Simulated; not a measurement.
# GaB2As3: from a guess to a relaxed structure, part 3 of 3

The task: take a trial cell of GaB2As3 to zero force and stress.

DFT PBE, scalar-relativistic, plane waves, PAW.

### 4 Relaxation on the finer mesh

The end of the coarse run is made exact in the group found at a tolerance of 0.06 Å and reduced to its primitive cell.

File input.yaml:

```yaml
crystal:
  lattice:
    - [4.5130268747, 0.0, 0.0]
    - [-2.2565134374, 3.9083959215, 0.0]
    - [0.0, 0.0, 5.7665330056]
  atoms:
    - { symbol: Ga, position: [0.0, 0.0, 0.0421638989] }
    - { symbol: B, position: [0.3333333333, 0.6666666667, 0.5259781997] }
    - { symbol: B, position: [0.6666666667, 0.3333333333, 0.5259781997] }
    - { symbol: As, position: [0.3333333333, 0.6666666667, 0.8899111906] }
    - { symbol: As, position: [0.6666666667, 0.3333333333, 0.8899111906] }
    - { symbol: As, position: [0.0, 0.0, 0.4706590406] }
basis:
  ecutwfc: 420
kpoints:
  mp_grid: { grid: [12, 12, 8] }
hamiltonian:
  xc: pbe
scf:
  occupations: { method: gaussian, width: 0.1 }
output:
  forces: true
  stress: true
  eigenvalues: true
  write_density: true
  write_potential: true
  elf: true
  volumetric_format: npy
relax:
  adjacent_minimum: "off"
  f_tol: 0.01
  max_steps: 80
  cell: { stress_tol: 0.05 }
```

Command:

```console
dft run input.yaml --threads 1 --pin off --max-ram 2560MiB --backend cpu --events-out ev --progress --plain --runs-dir out
```

The program printed:

```text
Warning: RAYON_NUM_THREADS=1 ignored (pool sized by the plan → 1); use --threads N
[... 10 set-up lines as earlier in the session ...]
Crystal: 6 atoms, lattice volume = 101.714 Å³
Basis set: ecut = 420 eV, 1993 PW (Γ), exchange–correlation on 64×64×80 points (8 copies of the dense FFT grid, shifted against one another)
Bands: 39, of which v1, the nominal top of the filled ones, is band 32 counted from 1 (31 counted from 0)
[... 2 set-up lines as earlier in the session ...]
k-points: 95 of 1152 (time reversal used)
[... 10 set-up lines as earlier in the session ...]
SCF iter   1: F=—  HF=-18657.326975 eV  |F-HF|=—  |Δ(HF+E_count)|=         —  Δρ=3.97e-3  dr2=1.83e-2  ethr=1.77e-3  ⟨swp⟩=5.5  Hψ=13882  notcnv=0
preconditioner: auto → Kerker (q_TF=auto, 2.526 Å⁻¹)  [metal: Δε(μ)=0.028 eV  Ē_g=11.181 eV  σ=0.100 eV  W_gap=0.16  n_scr=22 (ndim 8)  ℏωp=21.5 eV  f_vac=0.005  D(μ)=2.74/eV (n_scr^D=22)]
SCF iter   2: F=—  HF=-18657.323360 eV  |F-HF|=—  |Δ(HF+E_count)|=   3.61e-3  Δρ=2.36e-3  dr2=6.89e-3  ethr=2.86e-5  ⟨swp⟩=1.0  Hψ=4467  notcnv=0
SCF iter   3: F=—  HF=-18657.323072 eV  |F-HF|=—  |Δ(HF+E_count)|=   2.88e-4  Δρ=1.07e-3  dr2=7.96e-4  ethr=1.08e-5  ⟨swp⟩=2.0  Hψ=5215  notcnv=0
SCF iter   4: F=—  HF=-18657.322185 eV  |F-HF|=—  |Δ(HF+E_count)|=   8.87e-4  Δρ=3.57e-4  dr2=1.25e-4  ethr=1.24e-6  ⟨swp⟩=2.0  Hψ=5164  notcnv=0
SCF iter   5: F=—  HF=-18657.322213 eV  |F-HF|=—  |Δ(HF+E_count)|=   2.76e-5  Δρ=1.28e-4  dr2=1.92e-5  ethr=1.95e-7  ⟨swp⟩=2.0  Hψ=6629  notcnv=0
SCF iter   6: F=—  HF=-18657.322205 eV  |F-HF|=—  |Δ(HF+E_count)|=   8.14e-6  Δρ=6.31e-5  dr2=3.32e-6  ethr=3.00e-8  ⟨swp⟩=2.0  Hψ=6636  notcnv=0
SCF iter   7: F=—  HF=-18657.322203 eV  |F-HF|=—  |Δ(HF+E_count)|=   1.52e-6  Δρ=1.92e-5  dr2=6.39e-7  ethr=5.19e-9  ⟨swp⟩=2.0  Hψ=6625  notcnv=0
SCF iter   8: F=-18657.322203 eV  HF=-18657.322203 eV  |F-HF|=7.36e-8  |Δ(HF+E_count)|=   1.44e-7  Δρ=6.97e-6  dr2=8.61e-8  ethr=1.56e-10  ⟨swp⟩=9.3  Hψ=24684  notcnv=0
SCF 1 converged in 8 iterations: F = -18657.322203 eV  dr2 = 8.61e-8
relax step   1: F+E_penalty+E_count = -18657.32220334 eV  Δ(F+E_penalty+E_count) = +0.000e0 eV  max|allowed force component| = 2.488e-1 eV/Å  Δτ_max = 0.0000 Å  P = -0.550 GPa  Ω = 101.714 Å³  (8 SCF iters, dr2 threshold 1.00e-7 eV, accepted)
Crystal: 6 atoms, lattice volume = 103.054 Å³
Basis set: ecut = 420 eV, 2017 PW (Γ), exchange–correlation on 64×64×80 points (8 copies of the dense FFT grid, shifted against one another)
[... 2 set-up lines as earlier in the session ...]
iter 1 solved again at ethr=7.26e-5 eV; its pass at ethr=3.10e-3 eV (dr2=4.65e-2 eV) is discarded
SCF iter   1: F=—  HF=-18657.318153 eV  |F-HF|=—  |Δ(HF+E_count)|=         —  Δρ=4.77e-3  dr2=4.67e-2  ethr=7.26e-5  ⟨swp⟩=1.1  Hψ=19008  notcnv=0
preconditioner: auto → Kerker (q_TF=auto, 2.520 Å⁻¹)  [metal: Δε(μ)=0.039 eV  Ē_g=11.196 eV  σ=0.100 eV  W_gap=0.22  n_scr=22 (ndim 8)  ℏωp=21.3 eV  f_vac=0.007  D(μ)=2.75/eV (n_scr^D=22)]
SCF iter   2: F=—  HF=-18657.312370 eV  |F-HF|=—  |Δ(HF+E_count)|=   5.78e-3  Δρ=2.77e-3  dr2=1.76e-2  ethr=7.26e-5  ⟨swp⟩=1.0  Hψ=3705  notcnv=0
SCF iter   3: F=—  HF=-18657.309002 eV  |F-HF|=—  |Δ(HF+E_count)|=   3.37e-3  Δρ=6.43e-4  dr2=1.51e-3  ethr=2.76e-5  ⟨swp⟩=2.9  Hψ=6606  notcnv=0
SCF iter   4: F=—  HF=-18657.308631 eV  |F-HF|=—  |Δ(HF+E_count)|=   3.71e-4  Δρ=3.87e-4  dr2=3.87e-4  ethr=2.36e-6  ⟨swp⟩=2.0  Hψ=6754  notcnv=0
SCF iter   5: F=—  HF=-18657.308589 eV  |F-HF|=—  |Δ(HF+E_count)|=   4.13e-5  Δρ=1.53e-4  dr2=5.94e-5  ethr=6.04e-7  ⟨swp⟩=2.0  Hψ=5340  notcnv=0
SCF iter   6: F=—  HF=-18657.308599 eV  |F-HF|=—  |Δ(HF+E_count)|=   9.81e-6  Δρ=1.08e-4  dr2=1.44e-5  ethr=9.28e-8  ⟨swp⟩=2.0  Hψ=5342  notcnv=0
SCF iter   7: F=—  HF=-18657.308595 eV  |F-HF|=—  |Δ(HF+E_count)|=   3.74e-6  Δρ=4.24e-5  dr2=2.15e-6  ethr=2.24e-8  ⟨swp⟩=2.0  Hψ=5344  notcnv=0
SCF iter   8: F=-18657.308597 eV  HF=-18657.308597 eV  |F-HF|=7.61e-8  |Δ(HF+E_count)|=   1.29e-6  Δρ=1.11e-5  dr2=1.89e-7  ethr=9.37e-10  ⟨swp⟩=10.0  Hψ=30126  notcnv=0
SCF 2 converged in 8 iterations: F = -18657.308597 eV  dr2 = 1.89e-7
  Residual-converged pass: ⟨swp⟩=1.0  Hψ=4087  notcnv=0  max |occ|·‖R‖ = 7.0e-9 eV (tolerance 1.0e-8 eV)  dr2=1.89e-7  dr2_onsite=2.41e-8  max |Δocc| = 3.1e-11
relax step   2: F+E_penalty+E_count = -18657.30859676 eV  Δ(F+E_penalty+E_count) = +1.361e-2 eV  max|allowed force component| = 6.482e-1 eV/Å  Δτ_max = 0.1044 Å  P = -0.122 GPa  Ω = 103.054 Å³  energy of the carried Pulay correction = -4.919e-4 eV  (8 SCF iters, dr2 threshold 6.00e-7 eV, rejected (line search))
Crystal: 6 atoms, lattice volume = 101.734 Å³
iter 1 solved again at ethr=3.11e-5 eV; its pass at ethr=3.10e-3 eV (dr2=1.99e-2 eV) is discarded
SCF iter   1: F=—  HF=-18657.339263 eV  |F-HF|=—  |Δ(HF+E_count)|=         —  Δρ=3.54e-3  dr2=2.06e-2  ethr=3.11e-5  ⟨swp⟩=1.6  Hψ=16320  notcnv=0
preconditioner: auto → Kerker (q_TF=auto, 2.525 Å⁻¹)  [metal: Δε(μ)=0.030 eV  Ē_g=11.203 eV  σ=0.100 eV  W_gap=0.17  n_scr=22 (ndim 8)  ℏωp=21.5 eV  f_vac=0.005  D(μ)=2.81/eV (n_scr^D=22)]
SCF iter   2: F=—  HF=-18657.336570 eV  |F-HF|=—  |Δ(HF+E_count)|=   2.69e-3  Δρ=1.96e-3  dr2=6.97e-3  ethr=3.11e-5  ⟨swp⟩=1.0  Hψ=3705  notcnv=0
SCF iter   3: F=—  HF=-18657.335230 eV  |F-HF|=—  |Δ(HF+E_count)|=   1.34e-3  Δρ=3.98e-4  dr2=5.60e-4  ethr=1.09e-5  ⟨swp⟩=2.5  Hψ=5384  notcnv=0
SCF iter   4: F=—  HF=-18657.335141 eV  |F-HF|=—  |Δ(HF+E_count)|=   8.90e-5  Δρ=1.97e-4  dr2=9.77e-5  ethr=8.76e-7  ⟨swp⟩=2.0  Hψ=6765  notcnv=0
SCF iter   5: F=—  HF=-18657.335102 eV  |F-HF|=—  |Δ(HF+E_count)|=   3.88e-5  Δρ=9.39e-5  dr2=2.29e-5  ethr=1.53e-7  ⟨swp⟩=2.0  Hψ=6734  notcnv=0
SCF iter   6: F=—  HF=-18657.335104 eV  |F-HF|=—  |Δ(HF+E_count)|=   2.28e-6  Δρ=3.47e-5  dr2=2.17e-6  ethr=3.57e-8  ⟨swp⟩=2.7  Hψ=6172  notcnv=0
SCF iter   7: F=—  HF=-18657.335106 eV  |F-HF|=—  |Δ(HF+E_count)|=   1.75e-6  Δρ=1.05e-5  dr2=1.53e-7  ethr=3.40e-9  ⟨swp⟩=2.0  Hψ=6568  notcnv=0
SCF iter   8: F=—  HF=-18657.335106 eV  |F-HF|=—  |Δ(HF+E_count)|=   1.27e-8  Δρ=5.62e-6  dr2=5.54e-8  ethr=2.38e-10  ⟨swp⟩=2.0  Hψ=6573  notcnv=0
SCF iter   9: F=—  HF=-18657.335106 eV  |F-HF|=—  |Δ(HF+E_count)|=   9.35e-9  Δρ=2.31e-6  dr2=8.95e-9  ethr=8.65e-11  ⟨swp⟩=2.0  Hψ=6558  notcnv=0
SCF iter  10: F=—  HF=-18657.335106 eV  |F-HF|=—  |Δ(HF+E_count)|=   4.74e-9  Δρ=1.51e-6  dr2=1.78e-9  ethr=1.40e-11  ⟨swp⟩=2.0  Hψ=6568  notcnv=0
SCF iter  11: F=—  HF=-18657.335106 eV  |F-HF|=—  |Δ(HF+E_count)|=   1.52e-9  Δρ=4.31e-7  dr2=1.91e-10  ethr=2.78e-12  ⟨swp⟩=2.0  Hψ=5339  notcnv=0
SCF iter  12: F=-18657.335106 eV  HF=-18657.335106 eV  |F-HF|=1.82e-11  |Δ(HF+E_count)|=  1.78e-10  Δρ=8.00e-8  dr2=6.66e-12  ethr=1.00e-12  ⟨swp⟩=5.9  Hψ=16212  notcnv=0
SCF 3 converged in 12 iterations: F = -18657.335106 eV  dr2 = 6.66e-12
relax step   3: F+E_penalty+E_count = -18657.33510614 eV  Δ(F+E_penalty+E_count) = -1.290e-2 eV  max|allowed force component| = 2.987e-2 eV/Å  Δτ_max = 0.0313 Å  P = +0.115 GPa  Ω = 101.734 Å³  energy of the carried Pulay correction = -7.344e-6 eV  (12 SCF iters, accepted)
[... 11 lines left out ...]
relax step   4: F+E_penalty+E_count = -18657.33576173 eV  Δ(F+E_penalty+E_count) = -6.556e-4 eV  max|allowed force component| = 4.488e-2 eV/Å  Δτ_max = 0.0066 Å  P = +0.122 GPa  Ω = 102.034 Å³  energy of the carried Pulay correction = -1.182e-4 eV  (7 SCF iters, dr2 threshold 1.29e-7 eV, accepted)
[... 9 lines left out ...]
relax step   5: F+E_penalty+E_count = -18657.33579987 eV  Δ(F+E_penalty+E_count) = -3.814e-5 eV  max|allowed force component| = 1.894e-2 eV/Å  Δτ_max = 0.0053 Å  P = -0.121 GPa  Ω = 102.502 Å³  energy of the carried Pulay correction = -2.900e-4 eV  (5 SCF iters, dr2 threshold 1.26e-7 eV, accepted)
[... 8 lines left out ...]
relax step   6: F+E_penalty+E_count = -18657.33594408 eV  Δ(F+E_penalty+E_count) = -1.442e-4 eV  max|allowed force component| = 7.285e-4 eV/Å  Δτ_max = 0.0007 Å  P = -0.001 GPa  Ω = 102.354 Å³  energy of the carried Pulay correction = -2.355e-4 eV  (4 SCF iters, dr2 threshold 1.12e-7 eV, accepted)
Basis set: ecut = 420 eV, 1993 PW (Γ), exchange–correlation on 60×60×80 points (8 copies of the dense FFT grid, shifted against one another)
Initial wavefunctions: pseudopotential atomic-orbital guess (no wavefunctions were taken with the density)
iter 1 solved again at ethr=1.66e-7 eV; its pass at ethr=3.10e-3 eV (dr2=1.06e-4 eV) is discarded
SCF iter   1: F=—  HF=-18657.336148 eV  |F-HF|=—  |Δ(HF+E_count)|=         —  Δρ=1.46e-4  dr2=5.77e-7  ethr=1.66e-7  ⟨swp⟩=2.7  Hψ=21742  notcnv=0
preconditioner: auto → Kerker (q_TF=auto, 2.523 Å⁻¹)  [metal: Δε(μ)=0.002 eV  Ē_g=11.193 eV  σ=0.100 eV  W_gap=0.01  n_scr=22 (ndim 8)  ℏωp=21.4 eV  f_vac=0.007  D(μ)=2.79/eV (n_scr^D=22)]
SCF iter   2: F=—  HF=-18657.336280 eV  |F-HF|=—  |Δ(HF+E_count)|=   1.32e-4  Δρ=7.41e-5  dr2=1.56e-7  ethr=9.01e-10  ⟨swp⟩=2.0  Hψ=5298  notcnv=0
SCF iter   3: F=—  HF=-18657.336341 eV  |F-HF|=—  |Δ(HF+E_count)|=   6.03e-5  Δρ=1.94e-6  dr2=3.48e-9  ethr=2.44e-10  ⟨swp⟩=2.0  Hψ=4773  notcnv=0
SCF iter   4: F=—  HF=-18657.336341 eV  |F-HF|=—  |Δ(HF+E_count)|=  5.46e-11  Δρ=1.26e-6  dr2=1.46e-9  ethr=5.44e-12  ⟨swp⟩=2.0  Hψ=5314  notcnv=0
SCF iter   5: F=—  HF=-18657.336341 eV  |F-HF|=—  |Δ(HF+E_count)|=   6.99e-9  Δρ=4.75e-7  dr2=4.66e-10  ethr=2.28e-12  ⟨swp⟩=2.0  Hψ=5315  notcnv=0
SCF iter   6: F=—  HF=-18657.336341 eV  |F-HF|=—  |Δ(HF+E_count)|=  2.58e-10  Δρ=1.84e-7  dr2=1.11e-10  ethr=1.00e-12  ⟨swp⟩=2.5  Hψ=7011  notcnv=0
SCF iter   7: F=-18657.336341 eV  HF=-18657.336341 eV  |F-HF|=1.09e-11  |Δ(HF+E_count)|=  1.46e-11  Δρ=8.79e-8  dr2=2.40e-11  ethr=1.00e-12  ⟨swp⟩=5.6  Hψ=16473  notcnv=0
SCF 7 converged in 7 iterations: F = -18657.336341 eV  dr2 = 2.40e-11
relax step   7: F+E_penalty+E_count = -18657.33634078 eV  Δ(F+E_penalty+E_count) = -3.967e-4 eV  max|allowed force component| = 8.295e-4 eV/Å  Δτ_max = 0.0000 Å  P = +0.004 GPa  Ω = 102.354 Å³  stress off target by 1.78e-2 GPa  SCF on the basis re-selected at this cell (its energy is not comparable with the rows above)  (7 SCF iters)
basis re-selected at this cell: Δ(F+E_penalty+E_count) = -3.967e-4 eV, ΔP = +0.005 GPa vs the last step (what re-selecting the basis moved, of the pressure what is left beyond the Pulay correction that the steps carried, after the strain that the cell walked since its last selection, with what the two solves' SCF thresholds leave and, on support functions, any second-order correction that the steps lacked; it is no measure of the basis error at this ecutwfc). The dense FFT grid was sized anew with the basis: this SCF ran on 30×30×40 points, the steps before it on 32×32×40, so part of this shift can come from that change (see relax.cell in the input reference). This SCF's stress stands 1.78e-2 GPa from its target on what of the cell is left free (relax.cell.stress_tol is 5.00e-2 GPa) and its largest allowed force component is 8.30e-4 eV/Å (relax.f_tol is 1.00e-2 eV/Å): within both
SCF converged after 7 iterations
Free energy (F): -18657.336341 eV
Harris-Foulkes:  -18657.336341 eV  (|F-HF|=1.09e-11)
Internal energy: -18657.322414 eV  (E = F + TS)
E sigma→0 (E₀):  -18657.329377 eV
Entropy (-TS):   -0.013927 eV (-2.321 meV/atom)
Fermi energy:    9.730395 eV
--- Per-component energies (eV) ---
  E_band       = -752.476314
  E_kinetic    = 503.171553
  E_local      = -7803.768724  (includes V_loc(G=0)·N_el)
  E_nonlocal   = -1561.727355
  E_hartree    = 4095.390954
  E_xc         = -366.517662
  E_vxc        = -366.007874  (∫ρ·V_xc dr)
  E_paw        = -7647.975325  (= ΣΔE_a)
  E_vpaw       = 285.074378  (= ΣTr[D̂ρ^β])
  E_aug_tail   = -0.000098  (compensation charges beyond the density's cutoff)
  E_ewald      = -5875.895757
  E_smearing   = -0.013927  (= −TS)
  E_closure    = 0.000000  (closes the sum)
  Σ components = -18657.336341   (vs F -18657.336341, Δ=0.00e0)
--- Forces (eV/Å), atoms counted from 1 ---
  atom   1  Ga    -0.00000000    -0.00000000     0.00074503
  atom   2  B     -0.00000000    -0.00000000     0.00023270
  atom   3  B      0.00000000     0.00000000     0.00023270
  atom   4  As     0.00000000     0.00000000    -0.00019058
  atom   5  As    -0.00000000    -0.00000000    -0.00019058
  atom   6  As     0.00000000     0.00000000    -0.00082959
  max |Σ_I F_I| component: 3.02e-7 eV/Å
--- Stress (GPa, compression-positive) ---
       -0.002477      -0.000000      -0.000000
       -0.000000      -0.002477       0.000000
       -0.000000       0.000000       0.017753
  P = ⅓ Tr σ = 0.0043 GPa (0.043 kbar)
--- Band table (eV; the first three rows and the last of 95) ---
  k-point 0: bands = ["-26.4265", "-26.4265", "-26.4094", "-26.4094", "-26.3806", "-26.3806", "-26.3480", "-26.3480", "-26.3308", "-26.3148", "-26.3148", "-26.3112", "-26.2826", "-26.2826", "-26.2495", "-5.4965", "-5.4541", "-5.4541", "-5.3830", "-5.3830", "-5.1575", "-1.7082", "1.4259", "1.7461", "5.2148", "5.2148", "6.4044", "6.6121", "6.6121", "7.3734", "8.3751", "8.6806", "8.9941", "8.9941", "9.0720", "9.0720", "10.2814", "13.4129", "14.2881"]
  k-point 1: bands = ["-26.4265", "-26.4265", "-26.4094", "-26.4094", "-26.3806", "-26.3806", "-26.3480", "-26.3480", "-26.3308", "-26.3148", "-26.3148", "-26.3112", "-26.2826", "-26.2826", "-26.2495", "-5.5043", "-5.4541", "-5.4541", "-5.3830", "-5.3830", "-5.1252", "-1.8277", "1.4287", "1.9500", "5.2242", "5.2242", "6.3806", "6.6613", "6.6613", "7.3136", "7.6945", "8.9397", "8.9397", "8.9532", "8.9532", "9.4592", "10.4057", "12.9895", "14.5276"]
  k-point 2: bands = ["-26.4265", "-26.4265", "-26.4094", "-26.4094", "-26.3806", "-26.3806", "-26.3479", "-26.3479", "-26.3307", "-26.3148", "-26.3148", "-26.3112", "-26.2826", "-26.2826", "-26.2495", "-5.5193", "-5.4541", "-5.4541", "-5.3832", "-5.3832", "-5.0472", "-2.0900", "1.4356", "2.4566", "5.2475", "5.2475", "6.1118", "6.7999", "6.7999", "7.1826", "7.2873", "8.6198", "8.6198", "8.8564", "8.8564", "10.1880", "10.7042", "12.3919", "15.1665"]
  k-point 94: bands = ["-26.4627", "-26.4115", "-26.4115", "-26.4091", "-26.4091", "-26.3481", "-26.3481", "-26.3431", "-26.3305", "-26.3187", "-26.2988", "-26.2988", "-26.2789", "-26.2719", "-26.2719", "-5.4698", "-5.4698", "-5.4180", "-5.4026", "-5.4026", "-2.5894", "-2.5894", "-1.4225", "1.2014", "2.3182", "2.3182", "7.0501", "7.0501", "7.3858", "8.7209", "9.3299", "9.3299", "10.7124", "10.7124", "11.4243", "12.1125", "12.1125", "12.5714", "14.2657"]
--- Relaxed structure (6 steps of the walk, 5 accepted, 1 SCFs on fresh bases) ---
  F+E_penalty+E_count = -18657.33634078 eV   max|allowed force component| = 8.295e-4 eV/Å   (the final SCF, on the basis selected at the relaxed cell)
  cell:  # Å, volume = 102.3536 Å³
    - [4.4813009740819965, 2.8664487255487505e-11, -1.4897538842484419e-33]
    - [-2.2406504870658224, 3.8809204855446264, 7.4475857877918945e-34]
    - [-1.9036574536451927e-33, 2.537511138595017e-33, 5.885240447913774]
  atoms:
    - { symbol: Ga, position: [-1.47253917817136e-35, 9.856058854682099e-35, 0.043991615409278] }
    - { symbol: B, position: [0.3333333333333333, 0.6666666666666667, 0.5314607134049976] }
    - { symbol: B, position: [0.6666666666666665, 0.33333333333333337, 0.5314607134049976] }
    - { symbol: As, position: [0.3333333333333333, 0.6666666666666667, 0.8863807561087084] }
    - { symbol: As, position: [0.6666666666666665, 0.33333333333333337, 0.8863807561087084] }
    - { symbol: As, position: [-2.7939173269329377e-35, -9.85532929502606e-35, 0.46492716566331055] }
```

It took 4.9 min on 1 thread of Arm Neoverse V2, shared host; peak memory 0.55 GiB.

Step by step:

| step | energy from step 1 (eV/cell) | largest force component (eV/Å) | pressure (GPa) | volume (Å³) |
| --- | --- | --- | --- | --- |
| 1 | 0.0000 | 0.2488 | -0.55 | 101.71 |
| 2 | 0.0136 | 0.6482 | -0.12 | 103.05 |
| 3 | -0.0129 | 0.0299 | 0.11 | 101.73 |
| 4 | -0.0136 | 0.0449 | 0.12 | 102.03 |
| 5 | -0.0136 | 0.0189 | -0.12 | 102.50 |
| 6 | -0.0137 | 0.0007 | 0.00 | 102.35 |
| 7 | -0.0141 | 0.0008 | 0.00 | 102.35 |

Step 1 is the start. Step 7 repeats the geometry before it on a plane-wave basis chosen anew for that cell, so its energy need not be comparable with the rows above. Step 2 was tried and not accepted.

|  | before | after | change |
| --- | --- | --- | --- |
| a (Å) | 4.513 | 4.481 | -0.7 % |
| b (Å) | 4.513 | 4.481 | -0.7 % |
| c (Å) | 5.767 | 5.885 | +2.1 % |
| volume (Å³/atom) | 16.95 | 17.06 | +0.6 % |
| shortest distance (Å) | 2.099 | 2.089 | -0.5 % |
| space group (0.01 Å) | P6mm | P6mm | same |

Forces and stress were held to the start's 12 operations: a distortion of lower symmetry was not tested.

Density in a lattice plane of the grid's cell (edges 4.48 and 5.89 Å, at 0.000 of the third edge), which holds Ga and As.

Ten even steps from ' ' (0.03 e/Å³) to '@' (46.36 e/Å³):
```
                                    
                                    
                                    
                                    
                                    
                                    
                                    
                                    
....                              ..
++--..                          ..--
**==..                          ..==
::..                              ..
                                    
                                    
                                    
                                    
                                    
--..                              ..
@@++..                          ..++
++::                              ::
```
Columns run along the first of these edges and rows up along the second, over one cell in 18 and 20 even steps from the bottom left corner. Atoms in the plane (fractional): Ga at (1.00, 0.04), As at (1.00, 0.46).

ELF in the same plane.

Ten even steps from '0' (0.00) to '9' (0.76):
```
123344455555444332
433444556665544433
333333455655433333
222212334443321222
221111122322111112
654211111111111245
998531112221113589
999863223332236899
678875445554457887
336876556665567863
435775456665457753
346765344444356764
888763222222236788
999852111111125899
998742100000124789
555542000000024555
223332100000123332
002332211111223320
501333322222333310
001334444444443310
```
Columns run along the first of these edges and rows up along the second, over one cell in 18 and 20 even steps from the bottom left corner. Atoms in the plane (fractional): Ga at (1.00, 0.04), As at (1.00, 0.46).

Both are smooth fields of the valence electrons: close to the nuclei they are not physical.

Outside the cores ELF peaks at 0.90 on the B–As line, 0.8 Å from B; 0.83 beside B, off the lines to its neighbours, 0.8 Å from B; 0.80 on the As–Ga line, 1.2 Å from As.

### 5 A run with other settings

File input.yaml:

```yaml
crystal:
  lattice:
    - [4.4813009741, 0.0, 0.0]
    - [-2.2406504871, 3.8809204855, 0.0]
    - [0.0, 0.0, 5.8852404479]
  atoms:
    - { symbol: Ga, position: [0.0, 0.0, 0.0439916154] }
    - { symbol: B, position: [0.3333333333, 0.6666666667, 0.5314607134] }
    - { symbol: B, position: [0.6666666667, 0.3333333333, 0.5314607134] }
    - { symbol: As, position: [0.3333333333, 0.6666666667, 0.8863807561] }
    - { symbol: As, position: [0.6666666667, 0.3333333333, 0.8863807561] }
    - { symbol: As, position: [0.0, 0.0, 0.4649271657] }
basis:
  ecutwfc: 420
kpoints:
  mp_grid: { grid: [12, 12, 8] }
hamiltonian:
  xc: pbe
  hubbard: { sites: [{ species: B, l: p, u_eff: -5.0 }] }
scf:
  occupations: { method: gaussian, width: 0.1 }
  max_iter: 80
output:
  forces: true
  eigenvalues: true
  stress: true
```

Command:

```console
dft run input.yaml --threads 1 --pin off --max-ram 2560MiB --backend cpu --events-out ev --progress --plain --runs-dir out
```

The program printed, cut to the lines that bear on the results:

```text
Warning: RAYON_NUM_THREADS=1 ignored (pool sized by the plan → 1); use --threads N
Ga: projections on atomic orbitals take those of the free atom [Ar] 3d10 4s2 4p1, of charge +0.00 (hamiltonian.pseudopotentials.projection_atoms); the dataset's partial waves leave at most 1.1e-6 of an orbital's norm unspanned inside its sphere
[...]
  atom   3  B      0.00000000     0.00000000     0.24090954
  atom   4  As     0.00000000     0.00000000    -0.25452407
  atom   5  As    -0.00000000    -0.00000000    -0.25452407
  atom   6  As     0.00000000    -0.00000000     0.01066442
[...]
--- Stress (GPa, compression-positive) ---
       -1.698485       0.000000      -0.000000
        0.000000      -1.698485      -0.000000
        0.000000      -0.000000      -1.976552
  P = ⅓ Tr σ = -1.7912 GPa (-17.912 kbar)
--- Band table (eV; the first three rows and the last of 95) ---
[...]
Occupation matrices written to <dir>
```

It took 48 s on 1 thread of Arm Neoverse V2, shared host; peak memory 0.72 GiB.

### 6 Checking the result

This run ends as converged. Convergence says nothing about whether the input makes sense.

In the input, hamiltonian.hubbard.sites is [{species: B, l: p, u_eff: -5.0}]. 

To undo it: delete hamiltonian.hubbard.sites.

```tsv
run	ending	energy change	pressure (GPa)	gap (eV)	force (eV/Å)	cycles	time
step 4	converged	0	0.0	0.00	0.00	-	4.9 min
altered	converged	-1.15 eV/atom (U changed: no physical gain or loss)	-1.8	0.00	0.25	12	48 s
```

Changing the Hubbard U moves the energy by -1.15 eV/atom, and the pressure goes from 0.0 to -1.8 GPa and the largest force goes from 0.00 to 0.25 eV/Å. The U term adds an energy of its own, so the shift says nothing about which run is better.

### 7 Summary of results

This closing draws on all 3 parts. Changes of volume or cell count from the first structure of part 1.

| quantity | value |
| --- | --- |
| symmetry at the end (tolerance 0.05 Å) | space group P6mm (No. 183) |
| conventional cell | a = 4.481 Å, b = 4.481 Å, c = 5.885 Å, α = 90.00°, β = 90.00°, γ = 120.00° |
| volume | 17.06 Å³/atom |
| energy over the elements | +0.99 eV/atom |
| gap on the mesh | none (metal) |

What this shows: The space group P6mm (No. 183) is kept, and the volume per atom shrinks by 0.9 % from the first guess. With a positive formation energy it can't be a ground state. No finished test with a distortion of lower symmetry is shown, so the end may be a saddle point.
